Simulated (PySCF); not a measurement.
# C₃H₉Ga: NMR shifts at several levels of theory, part 2 of 2

PySCF 2.14.0. Atoms count from 0. The steps go on from the part before.

## Step 9: Nuclear shieldings: wB97X-D/pcSseg-2

The job: settings as JSON, then the geometry in Å.

```
{"job": {"kind": "nmr", "xc": "wB97X-D", "basis": "pcSseg-2", "pop": false}, "charge": 0, "multiplicity": 1}
C     -1.350168     0.280046    -1.014408
C     -0.849230    -0.335003     0.283432
C      0.605197    -0.790916     0.202174
Ga     1.923846     0.650327    -0.102505
H     -0.760288     1.173574    -1.286021
H     -2.402186     0.595928    -0.942834
H     -1.272410    -0.433742    -1.850879
H     -0.963364     0.400098     1.099181
H     -1.500198    -1.185792     0.554009
H      0.734231    -1.567318    -0.572756
H      0.916426    -1.275498     1.147927
H      3.352459     0.336078    -0.690746
H      1.572148     2.135314     0.301705
```

Level: GIAO wB97X-D/pcSseg-2 NMR shielding, non-relativistic, gas phase.

Log:

```text
coarse grid: 45208 points
cycle   1  E = -2044.6119267072  dE = -4.499e-01  |g| = 1.046e+00  |ddm| = 2.228e+00
cycle   2  E = -2044.5861068961  dE =  2.582e-02  |g| = 1.240e+00  |ddm| = 6.094e-01
cycle   3  E = -2044.6830943762  dE = -9.699e-02  |g| = 9.335e-02  |ddm| = 3.227e-01
cycle   4  E = -2044.6836345065  dE = -5.401e-04  |g| = 2.677e-02  |ddm| = 4.332e-02
cycle   5  E = -2044.6838175997  dE = -1.831e-04  |g| = 4.324e-03  |ddm| = 2.045e-02
cycle   6  E = -2044.6838252189  dE = -7.619e-06  |g| = 1.523e-03  |ddm| = 7.244e-03
final grid: 95264 points
cycle   7  E = -2044.6838202573  dE = -5.484e-06  |g| = 1.381e-03  |ddm| = 5.750e-03
cycle   8  E = -2044.6838204128  dE = -1.556e-07  |g| = 1.186e-03  |ddm| = 1.534e-03
cycle   9  E = -2044.6838206910  dE = -2.782e-07  |g| = 1.706e-04  |ddm| = 6.337e-04
cycle  10  E = -2044.6838206939  dE = -2.896e-09  |g| = 9.244e-05  |ddm| = 1.031e-04
cycle  11  E = -2044.6838206949  dE = -9.431e-10  |g| = 2.272e-05  |ddm| = 5.430e-05
converged SCF energy = -2044.6838206949

GIAO shielding tensors (ppm)
atom      isotropic    diamagn.    paramagn.     s11        s22        s33       span
  0 C      162.924     241.303     -78.379    146.526    157.234    185.011     38.485
  1 C      160.315     238.396     -78.080    154.598    157.222    169.125     14.527
  2 C      156.718     239.525     -82.807    129.200    161.233    179.720     50.519
  3 Ga    1052.106    2638.981   -1586.876    717.433   1042.203   1396.682    679.249
  4 H       30.647      30.846      -0.199     26.507     30.361     35.073      8.566
  5 H       30.090      28.373       1.717     25.866     27.028     37.376     11.510
  6 H       30.533      29.466       1.067     26.895     28.592     36.112      9.217
  7 H       29.552      30.502      -0.950     25.620     28.149     34.887      9.268
  8 H       29.531      29.157       0.374     24.337     28.242     36.016     11.679
  9 H       30.046      29.681       0.365     25.902     29.360     34.876      8.974
 10 H       30.725      28.877       1.848     25.845     29.127     37.203     11.358
 11 H       24.919      28.126      -3.207     19.540     21.375     33.842     14.302
 12 H       24.919      28.625      -3.706     19.995     21.959     32.803     12.808
```

Wall time 53 s (1 thread of Arm Neoverse V1, shared host); peak memory 1.5 GiB.

Key values: δ C2 27.7, C1 24.1, C0 21.5, Ga3 660, H11 6.44, H7 1.81 ppm (means over like atoms).

## Step 10: Shielding tensors: LC-wPBE/pcSseg-2

Settings changed since step 9:

```diff
@@ -1,2 +1,2 @@
-{"job": {"kind": "nmr", "xc": "wB97X-D", "basis": "pcSseg-2", "pop": false}, "charge": 0, "multiplicity": 1}
+{"job": {"kind": "nmr", "xc": "LC-wPBE", "basis": "pcSseg-2", "pop": false}, "charge": 0, "multiplicity": 1}
 C     -1.350168     0.280046    -1.014408
```

Method: GIAO LC-wPBE/pcSseg-2 NMR shielding, non-relativistic, gas phase.

Log:

```text
coarse grid: 45208 points
cycle   1  E = -2044.2634477818  dE = -4.007e-01  |g| = 1.154e+00  |ddm| = 2.227e+00
cycle   2  E = -2044.2370072666  dE =  2.644e-02  |g| = 1.364e+00  |ddm| = 6.125e-01
cycle   3  E = -2044.3419259513  dE = -1.049e-01  |g| = 9.501e-02  |ddm| = 3.244e-01
cycle   4  E = -2044.3427258713  dE = -7.999e-04  |g| = 1.922e-02  |ddm| = 5.017e-02
cycle   5  E = -2044.3428294443  dE = -1.036e-04  |g| = 6.578e-03  |ddm| = 2.055e-02
cycle   6  E = -2044.3428449183  dE = -1.547e-05  |g| = 9.461e-04  |ddm| = 8.552e-03
cycle   7  E = -2044.3428451823  dE = -2.640e-07  |g| = 3.552e-04  |ddm| = 9.899e-04
final grid: 95264 points
cycle   8  E = -2044.3427957307  dE = -1.481e-07  |g| = 3.972e-04  |ddm| = 1.651e-03
cycle   9  E = -2044.3427957454  dE = -1.473e-08  |g| = 3.586e-04  |ddm| = 4.700e-04
cycle  10  E = -2044.3427957709  dE = -2.547e-08  |g| = 5.908e-05  |ddm| = 1.905e-04
cycle  11  E = -2044.3427957713  dE = -3.920e-10  |g| = 2.047e-05  |ddm| = 3.097e-05
converged SCF energy = -2044.3427957713

GIAO shielding tensors (ppm)
atom      isotropic    diamagn.    paramagn.     s11        s22        s33       span
  0 C      168.145     239.522     -71.377    152.896    162.543    188.997     36.102
  1 C      166.801     236.493     -69.692    161.850    163.780    174.774     12.924
  2 C      164.882     236.960     -72.078    139.419    167.900    187.326     47.907
  3 Ga    1074.089    2638.662   -1564.573    765.339   1059.267   1397.663    632.324
  4 H       30.634      30.467       0.167     26.226     30.355     35.321      9.095
  5 H       30.102      28.503       1.598     25.696     26.920     37.690     11.995
  6 H       30.524      29.312       1.212     26.658     28.520     36.393      9.734
  7 H       29.593      30.191      -0.598     25.463     28.025     35.290      9.827
  8 H       29.583      29.083       0.500     24.210     28.147     36.390     12.180
  9 H       30.126      29.288       0.838     25.702     29.215     35.461      9.759
 10 H       30.769      28.629       2.141     25.657     28.938     37.713     12.056
 11 H       25.145      28.081      -2.936     19.758     21.433     34.244     14.486
 12 H       25.130      28.540      -3.411     20.203     21.986     33.200     12.997
```

Wall time 68 s (1 thread of Arm Neoverse V1, shared host); peak memory 1.3 GiB.

This run: δ C2 23.4, C1 21.5, C0 20.2, Ga3 637, H11 6.18, H7 1.73 ppm (means over like atoms).

## Step 11: NMR shieldings: PBE0/6-31G

Settings changed since step 10:

```diff
@@ -1,2 +1,2 @@
-{"job": {"kind": "nmr", "xc": "LC-wPBE", "basis": "pcSseg-2", "pop": false}, "charge": 0, "multiplicity": 1}
+{"job": {"kind": "nmr", "xc": "PBE0", "basis": "6-31G", "pop": true}, "charge": 0, "multiplicity": 1}
 C     -1.350168     0.280046    -1.014408
```

With the program's defaults for keys left out, this is: GIAO PBE0/6-31G NMR shielding, non-relativistic, gas phase.

Log:

```text
coarse grid: 45208 points
cycle   1  E = -2043.7477529678  dE = -4.474e-01  |g| = 3.825e-01  |ddm| = 2.990e+00
cycle   2  E = -2043.7301859668  dE =  1.757e-02  |g| = 4.586e-01  |ddm| = 8.781e-01
cycle   3  E = -2043.7892792828  dE = -5.909e-02  |g| = 2.756e-02  |ddm| = 5.085e-01
cycle   4  E = -2043.7894578205  dE = -1.785e-04  |g| = 1.446e-02  |ddm| = 4.747e-02
cycle   5  E = -2043.7895107889  dE = -5.297e-05  |g| = 2.239e-03  |ddm| = 1.469e-02
cycle   6  E = -2043.7895123752  dE = -1.586e-06  |g| = 2.613e-04  |ddm| = 3.078e-03
final grid: 95264 points
cycle   7  E = -2043.7895017535  dE = -2.654e-08  |g| = 2.787e-04  |ddm| = 1.061e-03
cycle   8  E = -2043.7895017488  dE =  4.703e-09  |g| = 3.106e-04  |ddm| = 5.005e-04
cycle   9  E = -2043.7895017732  dE = -2.438e-08  |g| = 1.427e-05  |ddm| = 2.644e-04
cycle  10  E = -2043.7895017733  dE = -4.275e-11  |g| = 4.605e-06  |ddm| = 2.143e-05
converged SCF energy = -2043.7895017733

GIAO shielding tensors (ppm)
atom      isotropic    diamagn.    paramagn.     s11        s22        s33       span
  0 C      178.303     246.045     -67.742    161.735    173.332    199.842     38.107
  1 C      177.491     240.695     -63.204    171.295    174.381    186.796     15.502
  2 C      171.730     243.237     -71.507    144.291    177.856    193.042     48.751
  3 Ga    1476.920    2632.403   -1155.483   1210.613   1494.636   1725.512    514.899
  4 H       31.777      29.970       1.806     27.455     31.661     36.214      8.759
  5 H       31.281      29.420       1.861     26.845     28.221     38.776     11.930
  6 H       31.598      29.724       1.873     27.797     29.842     37.154      9.358
  7 H       30.587      29.616       0.971     26.376     29.159     36.226      9.850
  8 H       30.690      29.713       0.978     25.321     29.247     37.502     12.181
  9 H       31.238      29.752       1.486     26.953     30.316     36.446      9.493
 10 H       32.142      29.519       2.623     26.864     30.222     39.341     12.476
 11 H       25.259      28.491      -3.232     19.019     22.685     34.072     15.053
 12 H       25.186      28.817      -3.632     19.540     23.057     32.960     13.421
```

Wall time 6.3 s (1 thread of Arm Neoverse V1, shared host); peak memory 0.45 GiB.

Key values: δ C2 27.8, C1 22.0, C0 21.2, Ga3 566, H11 7.39, H7 1.97 ppm (means over like atoms).

## Step 12: Run by run: NMR shifts

Shifts (ppm) of some atoms, chosen among heavy atoms and hydrogens apart, means over like atoms, with basis size and wall time:

```tsv
run	C2	C1	C0	H11	H7	H9	Ga3	functions	time
PBE0/pcSseg-2	28.6	24.7	21.6	6.47	1.89	1.02	639	297	39 s
mPW1PW91/pcSseg-2	28.4	24.8	21.6	6.44	1.87	1.02	634	297	38 s
WP04/pcSseg-2	27.0	26.9	22.1	5.54	1.75	0.85	545	297	40 s
B97-2/pcSseg-2	28.1	25.3	21.8	6.37	1.88	1.01	620	297	38 s
BHandHLYP/pcSseg-2	26.2	24.2	21.4	6.10	1.80	0.85	593	297	38 s
CAM-B3LYP/pcSseg-2	29.1	24.5	21.3	6.46	1.86	0.99	673	297	55 s
wB97X-D/pcSseg-2	27.7	24.1	21.5	6.44	1.81	0.97	660	297	53 s
LC-wPBE/pcSseg-2	23.4	21.5	20.2	6.18	1.73	0.87	637	297	68 s
PBE0/6-31G	27.8	22.0	21.2	7.39	1.97	0.92	566	72	6.3 s
```

## Step 13: Results

What follows sums up all 2 parts.

| quantity | value |
| --- | --- |
| point group | C1 |
| rotational constants (main isotopes) | 10.32, 2.20, 1.98 GHz |
| 13C shifts against TMS (PBE0/pcSseg-2) | 28.6, 24.7, 21.6 ppm |
| 1H shifts against TMS (PBE0/pcSseg-2, means over atoms taken as alike) | 6.47, 1.89, 1.02, 0.93 ppm |
| 71Ga shifts against GaH4- (PBE0/pcSseg-2) | 639 ppm |
| range of the shift of Ga3 | 545 to 673 ppm |

Single values in the summary come from the first run of each kind that ended normally (PBE0/pcSseg-2), which need not be the best level. The optimisation took 7 steps and gained 0.167 eV; among the close pairs (by a distance rule), C2–Ga3 changed most, from 2.077 to 1.977 Å. At PBE0/pcSseg-2: The widest tensor belongs to Ga3: span 637 ppm, with a paramagnetic part of -1560 ppm. In ppm, Ga3 moves most: its shift spreads over 128 ppm, from 545 (WP04/pcSseg-2) to 673 (CAM-B3LYP/pcSseg-2). Part of that comes from the computed reference. Spin-orbit coupling is left out, which matters for shieldings and couplings at and beside the heavy atoms.
